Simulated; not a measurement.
# Au: stackings

Method: DFT PBE, scalar-relativistic, plane waves, PAW.

### Step 1. The structure to begin with

Symmetry: P6_3/mmc, No. 194, hexagonal system. The conventional cell has a = 2.917 Å, b = 2.917 Å, c = 4.889 Å, α = 90.00°, β = 90.00°, γ = 120.00°. Around Au (site symmetry -6m2) lie 12 Au at 2.92 to 2.97 Å.

Structure file:

```
CELL_PARAMETERS angstrom
2.91713 0.00000 0.00000
-1.45857 2.52631 0.00000
0.00000 0.00000 4.88905
ATOMIC_POSITIONS crystal
Au 0.00000 0.00000 0.00000
Au 0.33333 0.66667 0.50000
```

The cell was made up by rule, so the compound may not exist in this form.

This cell was relaxed beforehand with the same method: volume 18.02 Å³/atom, gap on the mesh none (metal).

### Step 2. The stacking ABCACB (hkkhkk)

Close-packed layers are stacked in the order given (one atom a layer) and fully relaxed; h and k in a name mark layers with hexagonal and cubic surroundings. Energies count from the base stacking, -13149.3188 eV an atom.

The cell holds 6 Au: a = 2.917 Å, b = 2.917 Å, c = 14.667 Å, α = 90.00°, β = 90.00°, γ = 120.00°.

### Step 3. The relaxation run

The input, input.yaml:

```yaml
crystal:
  lattice:
    - [2.9171320407, 0.0, 0.0]
    - [-1.4585660203, 2.5263104534, 0.0]
    - [0.0, 0.0, 14.6671419072]
  atoms:
    - { symbol: Au, position: [0.0, 0.0, 0.0] }
    - { symbol: Au, position: [0.3333333333, 0.6666666667, 0.1666666667] }
    - { symbol: Au, position: [0.6666666667, 0.3333333333, 0.3333333333] }
    - { symbol: Au, position: [0.0, 0.0, 0.5] }
    - { symbol: Au, position: [0.6666666667, 0.3333333333, 0.6666666667] }
    - { symbol: Au, position: [0.3333333333, 0.6666666667, 0.8333333333] }
basis:
  ecutwfc: 420
kpoints:
  mp_grid: { grid: [18, 18, 4] }
hamiltonian:
  xc: pbe
scf:
  occupations: { method: gaussian, width: 0.1 }
output:
  forces: true
  stress: true
  eigenvalues: true
  populations: true
relax:
  adjacent_minimum: "off"
  f_tol: 0.01
  max_steps: 45
  cell: { stress_tol: 0.05 }
```

Run with:

```
> dft run input.yaml --threads 1 --pin off --max-ram 2560MiB --backend cpu --events-out ev --progress --plain --runs-dir out
```

What time and memory should one allow on 1 thread of Arm Neoverse V1, shared host?

About 3.7 min, with a peak of 0.76 GiB.
